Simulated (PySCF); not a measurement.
# C₂H₄BFO₃: core binding energies at several levels of theory, part 4 of 4

PySCF 2.14.0. Atoms count from 0.

## 9. Core holes by ΔSCF: SCAN, X2C

The job: settings as JSON, then the geometry in Å.

```
{"job": {"kind": "xps", "basis": "def2-TZVP"}, "charge": 0, "multiplicity": 1}
O      2.431280    -0.829902     0.059787
B      1.138019    -0.462023     0.045164
O      0.622814     0.637290     0.680904
C     -0.773164     0.621790     0.473151
C     -1.010493    -0.483064    -0.567937
F     -1.261308     0.072244    -1.790415
O      0.173934    -1.193708    -0.617999
H      2.973360    -0.228504     0.579469
H     -1.294065     0.408175     1.421300
H     -1.121748     1.590108     0.084312
H     -1.851582    -1.157812    -0.339208
```

Level: delta-SCF UKS SCAN, def2-TZVP on the ionised atom, pcseg-1 elsewhere, spin-free X2C.

The log of the run:

```text
ground state, core basis on atom 0 (O), 135 functions
  cycle   1  E = -429.00967233  |g| = 1.08e+00
  cycle   2  E = -428.63676693  |g| = 1.79e+00
  cycle   3  E = -429.20448202  |g| = 1.20e-01
  cycle   4  E = -429.20698719  |g| = 6.64e-02
  cycle   5  E = -429.20782519  |g| = 1.90e-02
  cycle   6  E = -429.20788718  |g| = 6.16e-03
  cycle   7  E = -429.20789335  |g| = 1.34e-03
  cycle   8  E = -429.20789271  |g| = 8.34e-04
  cycle   9  E = -429.20789353  |g| = 2.08e-04
  E(ground) = -429.21934802 Eh
hole in O 1s of atom 0
  cycle   1  E = -408.58464965  |g| = 2.13e+00
  cycle   2  E = -407.14459165  |g| = 2.28e+00
  cycle   3  E = -409.07478409  |g| = 8.23e-01
  cycle   4  E = -409.31189141  |g| = 3.61e-01
  cycle   5  E = -409.34515281  |g| = 1.56e-01
  cycle   6  E = -409.35222370  |g| = 6.60e-02
  cycle   7  E = -409.35382405  |g| = 1.95e-02
  cycle   8  E = -409.35395194  |g| = 6.92e-03
  cycle   9  E = -409.35397179  |g| = 2.15e-03
  cycle  10  E = -409.35397334  |g| = 1.39e-03
  cycle  11  E = -409.35397470  |g| = 3.60e-04
  E(ion) = -409.36584606 Eh   <S^2> = 0.7601   hole on atom = 1.000   binding energy = 540.241 eV
ground state, core basis on atom 1 (B), 135 functions
  cycle   1  E = -429.18801971  |g| = 7.61e-02
  cycle   2  E = -429.18642543  |g| = 1.21e-01
  cycle   3  E = -429.18904539  |g| = 1.15e-02
  cycle   4  E = -429.18906732  |g| = 3.76e-03
  cycle   5  E = -429.18907069  |g| = 1.62e-03
  cycle   6  E = -429.18907163  |g| = 3.29e-04
  E(ground) = -429.20310188 Eh
hole in B 1s of atom 1
  cycle   1  E = -421.51907413  |g| = 1.16e+00
  cycle   2  E = -420.54382696  |g| = 1.69e+00
  cycle   3  E = -421.77822844  |g| = 5.07e-01
  cycle   4  E = -421.86200834  |g| = 2.54e-01
  cycle   5  E = -421.87980735  |g| = 1.07e-01
  cycle   6  E = -421.88339381  |g| = 4.54e-02
  cycle   7  E = -421.88414823  |g| = 1.46e-02
  cycle   8  E = -421.88423771  |g| = 3.75e-03
  cycle   9  E = -421.88424775  |g| = 1.55e-03
  cycle  10  E = -421.88425024  |g| = 1.35e-03
  cycle  11  E = -421.88425127  |g| = 4.64e-04
  E(ion) = -421.89858918 Eh   <S^2> = 0.7660   hole on atom = 1.000   binding energy = 198.766 eV
ground state, core basis on atom 2 (O), 135 functions
  cycle   1  E = -429.20816431  |g| = 5.35e-02
  cycle   2  E = -429.20694190  |g| = 9.77e-02
  cycle   3  E = -429.20859572  |g| = 7.47e-03
  cycle   4  E = -429.20860407  |g| = 2.45e-03
  cycle   5  E = -429.20860610  |g| = 9.37e-04
  cycle   6  E = -429.20860587  |g| = 2.40e-04
  E(ground) = -429.22013050 Eh
hole in O 1s of atom 2
  cycle   1  E = -408.58195538  |g| = 2.14e+00
  cycle   2  E = -408.01983173  |g| = 2.05e+00
  cycle   3  E = -409.23606788  |g| = 6.07e-01
  cycle   4  E = -409.32210629  |g| = 3.55e-01
  cycle   5  E = -409.36650163  |g| = 7.13e-02
  cycle   6  E = -409.36820667  |g| = 2.27e-02
  cycle   7  E = -409.36840526  |g| = 5.40e-03
  cycle   8  E = -409.36841091  |g| = 4.07e-03
  cycle   9  E = -409.36841714  |g| = 7.17e-04
  cycle  10  E = -409.36841743  |g| = 2.62e-04
  E(ion) = -409.38070960 Eh   <S^2> = 0.7611   hole on atom = 1.000   binding energy = 539.858 eV
ground state, core basis on atom 3 (C), 135 functions
  cycle   1  E = -429.18468114  |g| = 7.02e-02
  cycle   2  E = -429.18251216  |g| = 1.29e-01
  cycle   3  E = -429.18554270  |g| = 8.29e-03
  cycle   4  E = -429.18555281  |g| = 3.42e-03
  cycle   5  E = -429.18555498  |g| = 7.73e-04
  cycle   6  E = -429.18555459  |g| = 3.33e-04
  E(ground) = -429.19993489 Eh
hole in C 1s of atom 3
  cycle   1  E = -417.86925403  |g| = 1.47e+00
  cycle   2  E = -416.37164102  |g| = 2.20e+00
  cycle   3  E = -418.24864238  |g| = 6.18e-01
  cycle   4  E = -418.34608533  |g| = 4.01e-01
  cycle   5  E = -418.40090086  |g| = 9.54e-02
  cycle   6  E = -418.40384447  |g| = 4.08e-02
  cycle   7  E = -418.40447769  |g| = 9.47e-03
  cycle   8  E = -418.40452512  |g| = 4.24e-03
  cycle   9  E = -418.40453887  |g| = 3.00e-03
  cycle  10  E = -418.40454457  |g| = 1.56e-03
  cycle  11  E = -418.40454710  |g| = 5.03e-04
  cycle  12  E = -418.40454589  |g| = 2.52e-04
  E(ion) = -418.41807829 Eh   <S^2> = 0.7716   hole on atom = 1.000   binding energy = 293.389 eV
ground state, core basis on atom 4 (C), 135 functions
  cycle   1  E = -429.18960777  |g| = 2.81e-02
  cycle   2  E = -429.18951997  |g| = 3.50e-02
  cycle   3  E = -429.18974608  |g| = 7.55e-03
  cycle   4  E = -429.18975611  |g| = 1.99e-03
  cycle   5  E = -429.18975541  |g| = 6.51e-04
  cycle   6  E = -429.18975716  |g| = 2.81e-04
  E(ground) = -429.20367378 Eh
hole in C 1s of atom 4
  cycle   1  E = -417.80465774  |g| = 1.47e+00
  cycle   2  E = -414.04632736  |g| = 2.79e+00
  cycle   3  E = -417.89332732  |g| = 1.04e+00
  cycle   4  E = -418.24924448  |g| = 4.74e-01
  cycle   5  E = -418.32333157  |g| = 1.76e-01
  cycle   6  E = -418.33076507  |g| = 9.42e-02
  cycle   7  E = -418.33375975  |g| = 2.41e-02
  cycle   8  E = -418.33398448  |g| = 8.23e-03
  cycle   9  E = -418.33401316  |g| = 3.23e-03
  cycle  10  E = -418.33401876  |g| = 1.30e-03
  cycle  11  E = -418.33402050  |g| = 9.76e-04
  cycle  12  E = -418.33402147  |g| = 4.22e-04
  E(ion) = -418.34792205 Eh   <S^2> = 0.7709   hole on atom = 1.000   binding energy = 295.400 eV
ground state, core basis on atom 5 (F), 135 functions
  cycle   1  E = -429.22065068  |g| = 5.62e-02
  cycle   2  E = -429.22003255  |g| = 8.12e-02
  cycle   3  E = -429.22095667  |g| = 1.30e-02
  cycle   4  E = -429.22097890  |g| = 4.80e-03
  cycle   5  E = -429.22098269  |g| = 1.03e-03
  cycle   6  E = -429.22098271  |g| = 3.17e-04
  E(ground) = -429.23715709 Eh
hole in F 1s of atom 5
  cycle   1  E = -402.86536836  |g| = 2.46e+00
  cycle   2  E = -402.55543134  |g| = 2.02e+00
  cycle   3  E = -403.54069353  |g| = 6.83e-01
  cycle   4  E = -403.66322784  |g| = 4.13e-01
  cycle   5  E = -403.72478238  |g| = 7.92e-02
  cycle   6  E = -403.72666057  |g| = 3.87e-02
  cycle   7  E = -403.72725840  |g| = 8.18e-03
  cycle   8  E = -403.72727949  |g| = 3.33e-03
  cycle   9  E = -403.72728316  |g| = 1.01e-03
  cycle  10  E = -403.72728410  |g| = 4.82e-04
  E(ion) = -403.74968160 Eh   <S^2> = 0.7565   hole on atom = 1.000   binding energy = 693.550 eV
ground state, core basis on atom 6 (O), 135 functions
  cycle   1  E = -429.20782180  |g| = 8.08e-02
  cycle   2  E = -429.20534048  |g| = 1.46e-01
  cycle   3  E = -429.20880999  |g| = 9.74e-03
  cycle   4  E = -429.20882479  |g| = 4.79e-03
  cycle   5  E = -429.20882747  |g| = 7.52e-04
  cycle   6  E = -429.20882730  |g| = 3.08e-04
  E(ground) = -429.22071728 Eh
hole in O 1s of atom 6
  cycle   1  E = -408.57951081  |g| = 2.14e+00
  cycle   2  E = -408.02128570  |g| = 2.06e+00
  cycle   3  E = -409.21538613  |g| = 6.60e-01
  cycle   4  E = -409.31254252  |g| = 4.01e-01
  cycle   5  E = -409.36461983  |g| = 6.51e-02
  cycle   6  E = -409.36580932  |g| = 3.08e-02
  cycle   7  E = -409.36616349  |g| = 7.88e-03
  cycle   8  E = -409.36618261  |g| = 3.79e-03
  cycle   9  E = -409.36618962  |g| = 9.96e-04
  cycle  10  E = -409.36619044  |g| = 5.72e-04
  cycle  11  E = -409.36619009  |g| = 1.47e-04
  E(ion) = -409.37841272 Eh   <S^2> = 0.7607   hole on atom = 1.000   binding energy = 539.937 eV
```

It took 47 s on 1 thread of Arm Neoverse V1, shared host; peak memory 0.56 GiB.

The holes in one table. −ε is the ground-state orbital energy:

```csv
hole,stands for,environment,ΔSCF (eV),−ε (eV),⟨S²⟩
O1s on O0,O0,"oxygen bonded to B, H",540.24,517.2,0.760
B1s on B1,B1,"boron bonded to 3 O, in a 5-membered ring",198.77,181.8,0.766
O1s on O2,O2,"oxygen bonded to C, B, in a 5-membered ring",539.86,517.3,0.761
C1s on C3,C3,sp3 CH2 bonded to O,293.39,275.6,0.772
C1s on C4,C4,sp3 CH bonded to F and O,295.40,277.4,0.771
F1s on F5,F5,fluorine on an sp3 carbon,693.55,666.8,0.756
O1s on O6,O6,"oxygen bonded to C, B, in a 5-membered ring",539.94,517.3,0.761
```

## 10. Core-electron binding energies: SCAN, non-relativistic

The job, as its differences from that of step 9:

```diff
@@ -1,2 +1,2 @@
-{"job": {"kind": "xps", "basis": "def2-TZVP"}, "charge": 0, "multiplicity": 1}
+{"job": {"kind": "xps", "x2c": false}, "charge": 0, "multiplicity": 1}
 O      2.431280    -0.829902     0.059787
```

Level: delta-SCF UKS SCAN, pcX-2 on the ionised atom, pcseg-1 elsewhere, non-relativistic.

The log of the run:

```text
ground state, core basis on atom 0 (O), 149 functions
  cycle   1  E = -428.74605218  |g| = 1.07e+00
  cycle   2  E = -428.38013418  |g| = 1.78e+00
  cycle   3  E = -428.93723020  |g| = 1.22e-01
  cycle   4  E = -428.93961991  |g| = 6.82e-02
  cycle   5  E = -428.94048872  |g| = 1.97e-02
  cycle   6  E = -428.94055029  |g| = 7.47e-03
  cycle   7  E = -428.94055770  |g| = 1.79e-03
  cycle   8  E = -428.94055903  |g| = 8.92e-04
  cycle   9  E = -428.94056077  |g| = 2.11e-04
  E(ground) = -428.95166371 Eh
hole in O 1s of atom 0
  cycle   1  E = -408.32993263  |g| = 2.21e+00
  cycle   2  E = -406.86171337  |g| = 2.50e+00
  cycle   3  E = -408.87876952  |g| = 7.78e-01
  cycle   4  E = -409.07568354  |g| = 3.88e-01
  cycle   5  E = -409.11549941  |g| = 1.48e-01
  cycle   6  E = -409.12175824  |g| = 6.45e-02
  cycle   7  E = -409.12328315  |g| = 1.95e-02
  cycle   8  E = -409.12340758  |g| = 7.13e-03
  cycle   9  E = -409.12342797  |g| = 2.09e-03
  cycle  10  E = -409.12342936  |g| = 1.38e-03
  cycle  11  E = -409.12342952  |g| = 3.64e-04
  E(ion) = -409.13469340 Eh   <S^2> = 0.7607   hole on atom = 1.000   binding energy = 539.247 eV
ground state, core basis on atom 1 (B), 149 functions
  cycle   1  E = -428.91438877  |g| = 8.45e-02
  cycle   2  E = -428.91265463  |g| = 1.26e-01
  cycle   3  E = -428.91550609  |g| = 1.36e-02
  cycle   4  E = -428.91552623  |g| = 8.04e-03
  cycle   5  E = -428.91553811  |g| = 2.17e-03
  cycle   6  E = -428.91554177  |g| = 3.71e-04
  E(ground) = -428.92991298 Eh
hole in B 1s of atom 1
  cycle   1  E = -421.24605319  |g| = 1.18e+00
  cycle   2  E = -420.07746930  |g| = 1.88e+00
  cycle   3  E = -421.51730779  |g| = 5.16e-01
  cycle   4  E = -421.59748661  |g| = 2.79e-01
  cycle   5  E = -421.61872084  |g| = 1.09e-01
  cycle   6  E = -421.62240907  |g| = 4.61e-02
  cycle   7  E = -421.62314411  |g| = 1.85e-02
  cycle   8  E = -421.62328208  |g| = 5.09e-03
  cycle   9  E = -421.62329678  |g| = 1.62e-03
  cycle  10  E = -421.62329822  |g| = 1.51e-03
  cycle  11  E = -421.62329883  |g| = 6.13e-04
  cycle  12  E = -421.62330004  |g| = 4.86e-04
  E(ion) = -421.63701771 Eh   <S^2> = 0.7706   hole on atom = 1.000   binding energy = 198.450 eV
ground state, core basis on atom 2 (O), 149 functions
  cycle   1  E = -428.94112952  |g| = 6.35e-02
  cycle   2  E = -428.94040651  |g| = 7.64e-02
  cycle   3  E = -428.94129744  |g| = 2.57e-02
  cycle   4  E = -428.94140473  |g| = 4.75e-03
  cycle   5  E = -428.94140840  |g| = 1.19e-03
  cycle   6  E = -428.94140986  |g| = 3.39e-04
  E(ground) = -428.95258535 Eh
hole in O 1s of atom 2
  cycle   1  E = -408.32871660  |g| = 2.22e+00
  cycle   2  E = -407.72661396  |g| = 2.29e+00
  cycle   3  E = -409.03895693  |g| = 5.43e-01
  cycle   4  E = -409.08592072  |g| = 3.80e-01
  cycle   5  E = -409.13766347  |g| = 6.74e-02
  cycle   6  E = -409.13909280  |g| = 2.46e-02
  cycle   7  E = -409.13932504  |g| = 6.50e-03
  cycle   8  E = -409.13933498  |g| = 4.03e-03
  cycle   9  E = -409.13934091  |g| = 8.14e-04
  cycle  10  E = -409.13934188  |g| = 2.41e-04
  E(ion) = -409.15087390 Eh   <S^2> = 0.7617   hole on atom = 1.000   binding energy = 538.832 eV
ground state, core basis on atom 3 (C), 149 functions
  cycle   1  E = -428.91523740  |g| = 7.84e-02
  cycle   2  E = -428.91310338  |g| = 1.28e-01
  cycle   3  E = -428.91605645  |g| = 1.37e-02
  cycle   4  E = -428.91607760  |g| = 9.10e-03
  cycle   5  E = -428.91609143  |g| = 1.15e-03
  cycle   6  E = -428.91609238  |g| = 3.77e-04
  E(ground) = -428.93007420 Eh
hole in C 1s of atom 3
  cycle   1  E = -417.60136842  |g| = 1.50e+00
  cycle   2  E = -415.90718699  |g| = 2.41e+00
  cycle   3  E = -417.99445620  |g| = 6.28e-01
  cycle   4  E = -418.08558163  |g| = 4.30e-01
  cycle   5  E = -418.14841777  |g| = 1.01e-01
  cycle   6  E = -418.15169357  |g| = 3.93e-02
  cycle   7  E = -418.15226177  |g| = 1.14e-02
  cycle   8  E = -418.15232164  |g| = 5.16e-03
  cycle   9  E = -418.15233707  |g| = 3.08e-03
  cycle  10  E = -418.15234306  |g| = 1.97e-03
  cycle  11  E = -418.15234534  |g| = 5.27e-04
  cycle  12  E = -418.15234484  |g| = 2.79e-04
  E(ion) = -418.16572569 Eh   <S^2> = 0.7731   hole on atom = 1.000   binding energy = 292.913 eV
ground state, core basis on atom 4 (C), 149 functions
  cycle   1  E = -428.92050287  |g| = 4.36e-02
  cycle   2  E = -428.92048710  |g| = 2.45e-02
  cycle   3  E = -428.92052449  |g| = 2.07e-02
  cycle   4  E = -428.92059956  |g| = 2.98e-03
  cycle   5  E = -428.92060289  |g| = 1.11e-03
  cycle   6  E = -428.92060354  |g| = 2.69e-04
  E(ground) = -428.93419745 Eh
hole in C 1s of atom 4
  cycle   1  E = -417.53607452  |g| = 1.50e+00
  cycle   2  E = -413.68281749  |g| = 2.97e+00
  cycle   3  E = -417.67678310  |g| = 1.00e+00
  cycle   4  E = -418.00640675  |g| = 4.59e-01
  cycle   5  E = -418.07094957  |g| = 1.71e-01
  cycle   6  E = -418.07794086  |g| = 8.61e-02
  cycle   7  E = -418.08041980  |g| = 2.13e-02
  cycle   8  E = -418.08058478  |g| = 9.25e-03
  cycle   9  E = -418.08061919  |g| = 3.40e-03
  cycle  10  E = -418.08062517  |g| = 1.27e-03
  cycle  11  E = -418.08062569  |g| = 8.38e-04
  cycle  12  E = -418.08062682  |g| = 4.73e-04
  E(ion) = -418.09454797 Eh   <S^2> = 0.7725   hole on atom = 1.000   binding energy = 294.962 eV
ground state, core basis on atom 5 (F), 149 functions
  cycle   1  E = -428.95286844  |g| = 6.23e-02
  cycle   2  E = -428.95259083  |g| = 5.46e-02
  cycle   3  E = -428.95289211  |g| = 3.12e-02
  cycle   4  E = -428.95302286  |g| = 4.44e-03
  cycle   5  E = -428.95302977  |g| = 1.06e-03
  cycle   6  E = -428.95302771  |g| = 3.65e-04
  E(ground) = -428.96940877 Eh
hole in F 1s of atom 5
  cycle   1  E = -402.62247226  |g| = 2.57e+00
  cycle   2  E = -402.27888442  |g| = 2.29e+00
  cycle   3  E = -403.35038648  |g| = 6.38e-01
  cycle   4  E = -403.42733428  |g| = 4.64e-01
  cycle   5  E = -403.50715807  |g| = 7.45e-02
  cycle   6  E = -403.50870683  |g| = 4.09e-02
  cycle   7  E = -403.50938133  |g| = 9.46e-03
  cycle   8  E = -403.50940930  |g| = 3.73e-03
  cycle   9  E = -403.50941440  |g| = 1.11e-03
  cycle  10  E = -403.50941445  |g| = 5.65e-04
  cycle  11  E = -403.50941473  |g| = 1.33e-04
  E(ion) = -403.53172412 Eh   <S^2> = 0.7571   hole on atom = 1.000   binding energy = 692.195 eV
ground state, core basis on atom 6 (O), 149 functions
  cycle   1  E = -428.94055452  |g| = 9.17e-02
  cycle   2  E = -428.93824758  |g| = 1.42e-01
  cycle   3  E = -428.94144444  |g| = 1.86e-02
  cycle   4  E = -428.94148408  |g| = 1.03e-02
  cycle   5  E = -428.94150190  |g| = 1.57e-03
  cycle   6  E = -428.94150113  |g| = 3.37e-04
  E(ground) = -428.95301882 Eh
hole in O 1s of atom 6
  cycle   1  E = -408.32661466  |g| = 2.22e+00
  cycle   2  E = -407.72948598  |g| = 2.30e+00
  cycle   3  E = -409.01858457  |g| = 5.99e-01
  cycle   4  E = -409.07406321  |g| = 4.33e-01
  cycle   5  E = -409.13567315  |g| = 6.22e-02
  cycle   6  E = -409.13662034  |g| = 3.30e-02
  cycle   7  E = -409.13702469  |g| = 9.17e-03
  cycle   8  E = -409.13705076  |g| = 4.15e-03
  cycle   9  E = -409.13705822  |g| = 1.04e-03
  cycle  10  E = -409.13705752  |g| = 6.38e-04
  cycle  11  E = -409.13705808  |g| = 1.50e-04
  E(ion) = -409.14852050 Eh   <S^2> = 0.7613   hole on atom = 1.000   binding energy = 538.908 eV
```

It took 51 s on 1 thread of Arm Neoverse V1, shared host; peak memory 0.56 GiB.

The holes in one table. −ε is the ground-state orbital energy:

```csv
hole,stands for,environment,ΔSCF (eV),−ε (eV),⟨S²⟩
O1s on O0,O0,"oxygen bonded to B, H",539.25,516.9,0.761
B1s on B1,B1,"boron bonded to 3 O, in a 5-membered ring",198.45,181.8,0.771
O1s on O2,O2,"oxygen bonded to C, B, in a 5-membered ring",538.83,517.0,0.762
C1s on C3,C3,sp3 CH2 bonded to O,292.91,275.6,0.773
C1s on C4,C4,sp3 CH bonded to F and O,294.96,277.5,0.772
F1s on F5,F5,fluorine on an sp3 carbon,692.19,666.2,0.757
O1s on O6,O6,"oxygen bonded to C, B, in a 5-membered ring",538.91,517.0,0.761
```

## 11. Outcome

This closing draws on all 4 parts.

| quantity | value |
| --- | --- |
| point group | C1 |
| rotational constants (main isotopes) | 5.43, 2.23, 1.79 GHz |
| O1s binding energies, SCAN/pcX-2 | O0 539.63, O6 539.29, O2 539.21 eV |
| C1s binding energies, SCAN/pcX-2 | C4 295.06, C3 293.01 eV |
| B1s binding energies, SCAN/pcX-2 | B1 198.49 eV |
| F1s binding energies, SCAN/pcX-2 | F5 692.83 eV |
| O1s binding energies, B3LYP/pcX-2 | O0 539.45, O6 539.06, O2 538.99 eV |
| C1s binding energies, B3LYP/pcX-2 | C4 295.12, C3 293.08 eV |
| B1s binding energies, B3LYP/pcX-2 | B1 198.86 eV |
| F1s binding energies, B3LYP/pcX-2 | F5 692.52 eV |
| O1s binding energies, PBE0/pcX-2 | O0 538.94, O6 538.61, O2 538.54 eV |
| C1s binding energies, PBE0/pcX-2 | C4 294.57, C3 292.53 eV |
| B1s binding energies, PBE0/pcX-2 | B1 198.14 eV |
| F1s binding energies, PBE0/pcX-2 | F5 691.94 eV |
| O1s binding energies, PBE/pcX-2 | O0 538.60, O6 538.23, O2 538.18 eV |
| C1s binding energies, PBE/pcX-2 | C4 293.95, C3 292.00 eV |
| B1s binding energies, PBE/pcX-2 | B1 197.44 eV |
| F1s binding energies, PBE/pcX-2 | F5 691.62 eV |
| O1s binding energies, HF/pcX-2 | O0 539.11, O6 538.75, O2 538.63 eV |
| C1s binding energies, HF/pcX-2 | C4 295.36, C3 293.14 eV |
| B1s binding energies, HF/pcX-2 | B1 199.19 eV |
| F1s binding energies, HF/pcX-2 | F5 692.07 eV |
| O1s binding energies, SCAN/pcX-1 | O0 539.73, O6 539.40, O2 539.30 eV |
| C1s binding energies, SCAN/pcX-1 | C4 295.07, C3 293.02 eV |
| B1s binding energies, SCAN/pcX-1 | B1 198.58 eV |
| F1s binding energies, SCAN/pcX-1 | F5 692.96 eV |
| O1s binding energies, SCAN/def2-TZVP | O0 540.24, O6 539.94, O2 539.86 eV |
| C1s binding energies, SCAN/def2-TZVP | C4 295.40, C3 293.39 eV |
| B1s binding energies, SCAN/def2-TZVP | B1 198.77 eV |
| F1s binding energies, SCAN/def2-TZVP | F5 693.55 eV |
| O1s binding energies, SCAN/pcX-2, non-relativistic | O0 539.25, O6 538.91, O2 538.83 eV |
| C1s binding energies, SCAN/pcX-2, non-relativistic | C4 294.96, C3 292.91 eV |
| B1s binding energies, SCAN/pcX-2, non-relativistic | B1 198.45 eV |
| F1s binding energies, SCAN/pcX-2, non-relativistic | F5 692.19 eV |

Single values in the summary come from the first sound run of each kind (SCAN/pcX-2), which need not be the best level. The start of the PBE0/def2-SVP relaxation was shaken at random by about 0.01 Å, so part of the energy gained, and of the first lengths quoted, undoes that. Relaxing lowered the energy by 0.102 eV in 6 steps; the close pair that moved most is O2–C3, from 1.357 to 1.411 Å. No frequency check was run at this level, so the end point may be a saddle. At SCAN/pcX-2: The O1s levels kept as sound span 0.42 eV, from O2 (oxygen bonded to C, B, in a 5-membered ring) up to O0 (oxygen bonded to B, H). At B3LYP/pcX-2: O0 (oxygen bonded to B, H) binds its O1s electron 0.46 eV more tightly than O2 (oxygen bonded to C, B, in a 5-membered ring). At PBE/pcX-2: O0 (oxygen bonded to B, H) binds its O1s electron 0.41 eV more tightly than O2 (oxygen bonded to C, B, in a 5-membered ring). At HF/pcX-2: C4 (sp3 CH bonded to F and O) binds its C1s electron 2.22 eV more tightly than C3 (sp3 CH2 bonded to O). At SCAN/def2-TZVP: The O1s levels kept as sound span 0.38 eV, from O2 (oxygen bonded to C, B, in a 5-membered ring) up to O0 (oxygen bonded to B, H). At SCAN/pcX-2, non-relativistic: C4 (sp3 CH bonded to F and O) binds its C1s electron 2.05 eV more tightly than C3 (sp3 CH2 bonded to O).
